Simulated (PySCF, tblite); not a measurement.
**C2H5F3OSi2, a small gas-phase stand-in for a defect centre: NMR shifts, core binding energies and electronic excitations**

Wanted: the NMR shifts, core binding energies and electronic excitations for `F[Si](F)(F)O[C]C[SiH3]`. It is drawn as: twofold C.

Computed with tblite 0.8.0 and PySCF 2.14.0; each step states its level. No surroundings beyond the atoms listed, unless a continuum is named. Atoms count from 0, parts from 1.

## 1. Starting point

13 atoms, charge 0, multiplicity 1; geometry: distance geometry start.

## 2. Geometry optimisation with GFN2-xTB

What the job is given:

```
{"job": {"kind": "relax", "xc": "GFN2-xTB", "basis": "xTB"}, "charge": 0, "multiplicity": 1}
C     -1.527773     0.186093     1.348145
C     -1.673579    -1.129439     2.019889
Si    -0.197871    -2.197707     1.621394
O     -1.426898     1.273131     0.511093
Si    -0.218131     1.528800    -0.732639
F      0.169291     0.078759    -1.443656
F     -0.804332     2.564229    -1.878654
F      1.174891     2.226711    -0.064921
H     -2.525885    -1.595117     1.652409
H     -1.746201    -0.990143     3.025882
H      0.583582    -2.313986     2.816771
H      0.562211    -1.566242     0.615143
H     -0.652477    -3.472067     1.168244
```

Method: GFN2-xTB geometry optimisation, gas phase.

Launch:

```sh
$ OMP_NUM_THREADS=1 python cluster_run.py task.json out
```

One launch serves the whole session: the jobs run in the order shown.

Log:

```text
step      E/eV     max force
  0    -777.14097    4.250
  1    -777.91016    3.065
  2    -778.85867    3.479
  3    -779.16911    2.764
  4    -779.66573    1.546
  5    -779.81328    1.134
  6    -779.87289    0.831
  7    -779.99320    1.273
  8    -780.04493    1.008
  9    -780.14682    0.470
 10    -780.16907    0.379
 11    -780.19318    0.350
 12    -780.21018    0.331
 13    -780.22524    0.346
 14    -780.23697    0.298
 15    -780.24951    0.306
 16    -780.26307    0.338
 17    -780.27633    0.297
 18    -780.28855    0.320
 19    -780.30135    0.326
 20    -780.31777    0.353
 21    -780.33709    0.509
 22    -780.35797    0.449
 23    -780.37492    0.325
 24    -780.38321    0.448
 25    -780.39576    0.301
 26    -780.41103    0.437
 27    -780.43480    0.610
 28    -780.45186    0.488
 29    -780.46585    0.280
 30    -780.47548    0.338
 31    -780.49142    0.477
 32    -780.51897    0.724
 33    -780.52620    1.101
 34    -780.58560    0.800
 35    -780.66017    0.904
 36    -780.70542    0.894
 37    -780.75976    0.663
 38    -780.83203    1.320
 39    -780.91216    1.476
 40    -781.06743    1.957
 41    -781.21872    2.561
 42    -781.38613    2.433
 43    -781.54141    2.271
 44    -781.67030    2.327
 45    -781.80094    1.107
 46    -781.88387    1.824
 47    -781.98160    0.683
 48    -782.17258    1.196
 49    -782.28010    1.038
 50    -782.34498    0.882
 51    -782.38514    1.284
 52    -782.41794    0.673
 53    -782.45297    0.437
 54    -782.47691    0.399
 55    -782.48353    0.291
 56    -782.48787    0.197
 57    -782.49104    0.181
 58    -782.49493    0.148
 59    -782.49918    0.128
 60    -782.50293    0.161
 61    -782.50621    0.155
 62    -782.50874    0.110
 63    -782.51066    0.101
 64    -782.51233    0.098
 65    -782.51393    0.092
 66    -782.51518    0.077
 67    -782.51579    0.037
 68    -782.51603    0.034
 69    -782.51623    0.036
 70    -782.51656    0.043
 71    -782.51701    0.051
 72    -782.51743    0.039
 73    -782.51769    0.033
 74    -782.51786    0.037
 75    -782.51805    0.044
 76    -782.51829    0.050
 77    -782.51847    0.036
 78    -782.51856    0.023
 79    -782.51861    0.023
 80    -782.51869    0.028
 81    -782.51883    0.043
 82    -782.51901    0.049
 83    -782.51916    0.034
 84    -782.51924    0.027
 85    -782.51929    0.026
 86    -782.51939    0.032
 87    -782.51959    0.054
 88    -782.51988    0.064
 89    -782.52015    0.046
 90    -782.52031    0.034
 91    -782.52041    0.027
 92    -782.52057    0.038
 93    -782.52084    0.056
 94    -782.52124    0.053
 95    -782.52158    0.033
 96    -782.52174    0.029
 97    -782.52187    0.032
 98    -782.52205    0.042
 99    -782.52235    0.052
100    -782.52281    0.064
101    -782.52333    0.069
102    -782.52382    0.065
103    -782.52424    0.088
104    -782.52470    0.081
105    -782.52534    0.092
106    -782.52640    0.090
107    -782.52734    0.109
108    -782.52817    0.102
109    -782.52883    0.080
110    -782.52948    0.083
111    -782.52985    0.142
112    -782.53115    0.115
113    -782.53281    0.079
114    -782.53553    0.081
115    -782.53803    0.100
116    -782.54001    0.206
117    -782.54288    0.141
118    -782.54898    0.152
119    -782.55177    0.133
120    -782.55441    0.167
121    -782.55609    0.133
122    -782.55393    0.251
123    -782.55825    0.118
124    -782.55899    0.149
125    -782.56007    0.075
126    -782.56174    0.089
127    -782.56266    0.102
128    -782.56408    0.087
129    -782.56522    0.104
130    -782.56589    0.067
131    -782.56631    0.092
132    -782.56689    0.072
133    -782.56749    0.047
134    -782.56828    0.054
135    -782.56856    0.036
136    -782.56884    0.050
137    -782.56906    0.039
138    -782.56925    0.055
139    -782.56943    0.054
140    -782.56966    0.041
141    -782.56995    0.041
142    -782.57012    0.030
143    -782.57026    0.022
144    -782.57036    0.022
145    -782.57046    0.040
146    -782.57054    0.023
147    -782.57062    0.019
148    -782.57068    0.019
149    -782.57073    0.025
150    -782.57082    0.032
151    -782.57093    0.034
152    -782.57102    0.026
153    -782.57103    0.037
154    -782.57111    0.019
155    -782.57116    0.021
156    -782.57128    0.037
157    -782.57142    0.053
158    -782.57160    0.055
159    -782.57179    0.049
160    -782.57201    0.040
161    -782.57204    0.084
162    -782.57202    0.083
163    -782.57248    0.022
164    -782.57267    0.025
165    -782.57150    0.194
166    -782.57314    0.032
167    -782.57340    0.029
168    -782.57197    0.211
169    -782.57378    0.024
170    -782.57398    0.022
171    -782.57358    0.134
172    -782.57428    0.016
173    -782.57438    0.019
174    -782.57448    0.043
175    -782.57453    0.026
176    -782.57457    0.012
177    -782.57460    0.011
178    -782.57464    0.013
179    -782.57469    0.016
180    -782.57476    0.021
181    -782.57485    0.020
182    -782.57494    0.022
183    -782.57505    0.030
184    -782.57521    0.035
185    -782.57546    0.037
186    -782.57583    0.046
187    -782.57638    0.070
188    -782.57716    0.105
189    -782.57502    0.211
190    -782.57849    0.085
191    -782.57918    0.093
192    -782.58070    0.146
193    -782.58203    0.081
194    -782.58339    0.072
195    -782.58471    0.070
196    -782.58560    0.075
197    -782.58636    0.100
198    -782.58592    0.191
199    -782.58742    0.050
200    -782.58775    0.041
201    -782.58775    0.041
202    -782.59156    0.145
203    -782.59365    0.233
204    -782.59425    0.271
205    -782.59734    0.063
206    -782.59727    0.315
207    -782.60060    0.166
208    -782.59931    0.245
209    -782.60254    0.138
210    -782.59379    0.543
211    -782.60324    0.062
212    -782.60296    0.280
213    -782.60467    0.096
214    -782.60518    0.059
215    -782.60599    0.084
216    -782.60648    0.084
217    -782.60671    0.111
218    -782.60706    0.088
219    -782.60747    0.072
220    -782.60761    0.038
221    -782.60768    0.025
222    -782.60774    0.018
223    -782.60775    0.024
224    -782.60778    0.011
225    -782.60779    0.022
226    -782.60780    0.022
227    -782.60783    0.022
228    -782.60784    0.009
229    -782.60784    0.006
```

Step by step:

```
step  energy from step 0 (eV)  largest force (eV/Å)
   0                   0.0000                4.2495
   9                  -3.0059                0.4702
  18                  -3.1476                0.3202
  27                  -3.2938                0.6100
  36                  -3.5644                0.8940
  45                  -4.6600                1.1074
  54                  -5.3359                0.3996
  63                  -5.3697                0.1009
  72                  -5.3765                0.0392
  81                  -5.3779                0.0424
  90                  -5.3793                0.0346
  99                  -5.3814                0.0522
 108                  -5.3872                0.1021
 117                  -5.4019                0.1409
 126                  -5.4208                0.0886
 135                  -5.4276                0.0360
 144                  -5.4294                0.0222
 153                  -5.4301                0.0364
 162                  -5.4310                0.0829
 171                  -5.4326                0.1342
 180                  -5.4338                0.0200
 189                  -5.4340                0.2103
 198                  -5.4449                0.1909
 207                  -5.4596                0.1659
 216                  -5.4655                0.0847
 225                  -5.4668                0.0225
 229                  -5.4669                0.0058
```

Distances of close pairs at the start and the end, largest changes first:

```
  bond  before (Å)  after (Å)  change (Å)
C1–Si2       1.865      2.905      +1.040
C0–Si2       2.743      1.895      -0.849
O3–Si4       1.753      1.582      -0.171
 C0–C1       1.484      1.322      -0.162
Si4–F7       1.695      1.583      -0.112
Si4–F5       1.661      1.575      -0.086
Si4–F6       1.652      1.583      -0.069
 C1–H9       1.018      1.074      +0.055
```

Bonds of the start that broke: C1–Si2.

Bonds that formed: C0–Si2.

## 3. Optimising the geometry at PBE0-D3(BJ)/def2-SVP

What the job is given:

```
{"job": {"xc": "PBE0", "basis": "def2-SVP", "d3": "d3bj", "grid": 2, "kind": "geom", "shake": 0.01}, "charge": 0, "multiplicity": 1}
C     -0.154829    -0.381060     0.406371
C     -1.267213     0.096001     0.999699
Si     0.745721    -1.966493     0.733843
O      0.474645     0.346263    -0.621332
Si     0.206346     1.699332    -1.399106
F      1.372788     1.792642    -2.445276
F     -1.149083     1.819666    -2.177187
F      0.287390     3.020316    -0.505044
H     -1.722995     1.043373     0.747306
H     -1.723343    -0.465758     1.801706
H      2.124735    -1.615430     1.133566
H      0.771397    -2.753062    -0.481935
H      0.044649    -2.653162     1.814793
```

Log:

```text
step   0  E = -1031.92017604  max force = 0.033996
step   1  E = -1031.92629912  max force = 0.006020
step   2  E = -1031.92683532  max force = 0.002404
step   3  E = -1031.92689928  max force = 0.000739
step   4  E = -1031.92692658  max force = 0.001290
step   5  E = -1031.92695214  max force = 0.001181
step   6  E = -1031.92698123  max force = 0.000920
step   7  E = -1031.92699258  max force = 0.000831
step   8  E = -1031.92700078  max force = 0.000731
step   9  E = -1031.92700421  max force = 0.000396
optimisation converged
```

Run time: 95 s. Hardware: 1 thread of Intel Xeon 6975P-C, shared host; peak memory 0.77 GiB.

Along the way:

```
step  energy from step 0 (eV)  largest force component (eV/Å)
   0                   0.0000                          1.7481
   1                  -0.1666                          0.3096
   2                  -0.1812                          0.1236
   3                  -0.1829                          0.0380
   4                  -0.1837                          0.0663
   5                  -0.1844                          0.0607
   6                  -0.1852                          0.0473
   7                  -0.1855                          0.0427
   8                  -0.1857                          0.0376
   9                  -0.1858                          0.0204
```

Close pairs (by a distance rule), those that changed most:

```
   bond  before (Å)  after (Å)  change (Å)
 O3–Si4       1.584      1.628      +0.044
Si2–H11       1.448      1.492      +0.044
 C0–Si2       1.853      1.888      +0.036
Si2–H12       1.460      1.491      +0.031
  C0–O3       1.408      1.377      -0.031
 Si4–F6       1.568      1.593      +0.025
 Si4–F5       1.570      1.588      +0.018
  C1–H8       1.081      1.095      +0.014
```

The next job starts from the end point, and lists it.

```
                         at the end point                value
  point group (found at 0.08 Å tolerance)                   C1
rotational constants (GHz, main isotopes)  2.612, 0.780, 0.712
                        dipole moment (D)                 1.74
```

## 4. NMR shieldings: PBE0/pcSseg-1

What the job is given:

```
{"job": {"kind": "nmr", "xc": "PBE0", "basis": "pcSseg-1"}, "charge": 0, "multiplicity": 1}
C     -0.125694    -0.293802     0.433483
C     -1.218136     0.189583     1.033254
Si     0.726250    -1.915038     0.892624
O      0.516755     0.349419    -0.600403
Si     0.102884     1.675067    -1.449652
F      1.206012     1.884706    -2.572245
F     -1.322944     1.514184    -2.141402
F      0.044303     2.981656    -0.539502
H     -1.683063     1.140233     0.750054
H     -1.682531    -0.369715     1.846829
H      2.125838    -1.632723     1.326041
H      0.759356    -2.811678    -0.299658
H     -0.040664    -2.552880     2.000960
```

Method: GIAO PBE0/pcSseg-1 NMR shielding, non-relativistic, gas phase.

Log:

```text
coarse grid: 12864 points
cycle   1  E = -1032.1704090411  dE =  8.525e-01  |g| = 9.745e-01  |ddm| = 3.430e+00
cycle   2  E = -1032.0555043585  dE =  1.149e-01  |g| = 1.335e+00  |ddm| = 1.283e+00
cycle   3  E = -1032.3234276985  dE = -2.679e-01  |g| = 5.535e-02  |ddm| = 7.366e-01
cycle   4  E = -1032.3237497323  dE = -3.220e-04  |g| = 3.595e-02  |ddm| = 6.095e-02
cycle   5  E = -1032.3240145348  dE = -2.648e-04  |g| = 1.268e-02  |ddm| = 3.399e-02
cycle   6  E = -1032.3240452945  dE = -3.076e-05  |g| = 3.639e-03  |ddm| = 1.083e-02
cycle   7  E = -1032.3240485085  dE = -3.214e-06  |g| = 4.732e-04  |ddm| = 3.166e-03
final grid: 119152 points
cycle   8  E = -1032.3971613679  dE = -2.895e-05  |g| = 8.836e-03  |ddm| = 1.645e-02
cycle   9  E = -1032.3971419910  dE =  1.938e-05  |g| = 1.361e-02  |ddm| = 1.242e-02
cycle  10  E = -1032.3971750395  dE = -3.305e-05  |g| = 1.255e-03  |ddm| = 8.123e-03
cycle  11  E = -1032.3971753939  dE = -3.544e-07  |g| = 3.362e-04  |ddm| = 1.226e-03
cycle  12  E = -1032.3971754173  dE = -2.345e-08  |g| = 1.042e-04  |ddm| = 2.719e-04
cycle  13  E = -1032.3971754200  dE = -2.636e-09  |g| = 2.776e-05  |ddm| = 9.674e-05
cycle  14  E = -1032.3971754201  dE = -1.805e-10  |g| = 5.538e-06  |ddm| = 2.703e-05
converged SCF energy = -1032.3971754201

GIAO shielding tensors (ppm)
atom      isotropic    diamagn.    paramagn.     s11        s22        s33       span
  0 C       20.660     254.229    -233.570    -89.952     51.865    100.067    190.019
  1 C       66.319     258.903    -192.584    -48.091    101.301    145.747    193.838
  2 Si     420.076     879.679    -459.603    387.740    412.895    459.595     71.855
  3 O      206.740     399.189    -192.448    139.943    223.292    256.986    117.042
  4 Si     450.756     879.600    -428.844    435.291    452.896    464.081     28.789
  5 F      338.026     467.552    -129.525    292.175    298.350    423.555    131.380
  6 F      335.721     469.146    -133.425    288.037    306.066    413.060    125.023
  7 F      331.802     468.884    -137.082    285.272    300.388    409.746    124.474
  8 H       26.020      32.720      -6.700     23.530     24.215     30.315      6.785
  9 H       25.929      30.944      -5.015     24.110     24.289     29.389      5.279
 10 H       26.991      28.109      -1.118     23.834     25.584     31.554      7.720
 11 H       27.004      28.247      -1.243     23.791     25.726     31.494      7.703
 12 H       27.283      28.335      -1.052     23.931     26.073     31.844      7.913
```

It took 22 s on 1 thread of Intel Xeon 6975P-C, shared host; peak memory 0.96 GiB.

Shifts follow as δ = σ(reference) − σ, with reference shieldings (ppm) from runs at the same level and on the same kind of geometry: 1H TMS 31.27, 13C TMS 184.4, 29Si TMS 352.0, 19F CFCl3 177.2, 17O H2O 334.6. The references are single molecules in the gas phase, so shifts against H2O, NH3, PH3, H3PO4 or CFCl3 are not on the usual liquid scales and can be off by tens of ppm. Each atom is listed at this fixed geometry, with no averaging over motion; a spectrum would average atoms that exchange fast.

```
atoms  σ (ppm)  δ (ppm)
   C0     20.7    163.7
   C1     66.3    118.1
   H9    25.93     5.34
   H8    26.02     5.25
  H10    26.99     4.28
  H11    27.00     4.26
  H12    27.28     3.98
  Si2    420.1    -68.1
  Si4    450.8    -98.8
   O3    206.7    127.8
   F7    331.8   -154.6
   F6    335.7   -158.5
   F5    338.0   -160.8
```

Charges from the same density, by scheme (e):

```
atoms  Mulliken    IAO  Hirshfeld  ESP fit
   C0     -0.10  -0.05      -0.01     0.16
   C1     -0.21  -0.35      -0.12    -0.54
  Si2      0.55   0.60       0.32     0.28
   O3     -0.60  -0.60      -0.20    -0.43
  Si4      1.51   1.92       0.65     1.22
   F5     -0.39  -0.50      -0.18    -0.31
   F6     -0.40  -0.51      -0.18    -0.32
   F7     -0.40  -0.51      -0.18    -0.32
```

Mayer bond orders: C0–C1 1.90, C0–O3 0.86, O3–Si4 1.00, Si4–F5 1.00, Si4–F6 0.97, Si4–F7 0.97, C0–Si2 0.86.

The fields below are evaluated on a grid from the run's orbitals.

Frontier orbitals at PBE0/pcSseg-1, with the share of their density that lies nearest to each atom:

```
orbital  energy (eV)                                                 lies on
   HOMO        -7.83                               C1 38 %; C0 28 %; O3 17 %
   LUMO        -0.62  C0, C1 about 29 % each; H8, H9 about 8 % each; Si2 6 %
```

ELF in a plane through or near 9 of the atoms.

Ten even steps from '0' (0.00) to '9' (1.00):
```
0000000000000000000000000000
0000000000000000000000000000
0000000000000000000000000000
0000000000021001672000000000
0000000001899427999100000000
0000000003999869999100000000
0000000000899633994005730000
0000000000167423410189993000
0000000110001788411699998000
0000001200343415783599998100
0000001075387854972349994000
0000012174473752717703310000
0000247731378860110112100000
0000478573047740023432000000
0000378784002200012210000000
0000136763000000000000000000
0000001110000000000000000000
0000000000000000000000000000
0000000000000000000000000000
0000000000000000000000000000
```
The map spans 11.6 Å across and 9.6 Å up, centred on the molecule. Atoms in the plane (x, y in Å): C0 (0.5, 0.2), C1 (0.3, 1.5), Si2 (2.1, -0.7), O3 (-0.6, -0.7), Si4 (-2.2, -0.5), F5 (-2.9, -1.9), H8 (-0.7, 2.0), H9 (1.1, 2.2), H12 (3.2, 0.4).

On the surface of density 0.002 e/bohr³ the electrostatic potential runs from -0.61 V near F5 to 1.67 V near Si4.

[end of part 1 of 2]
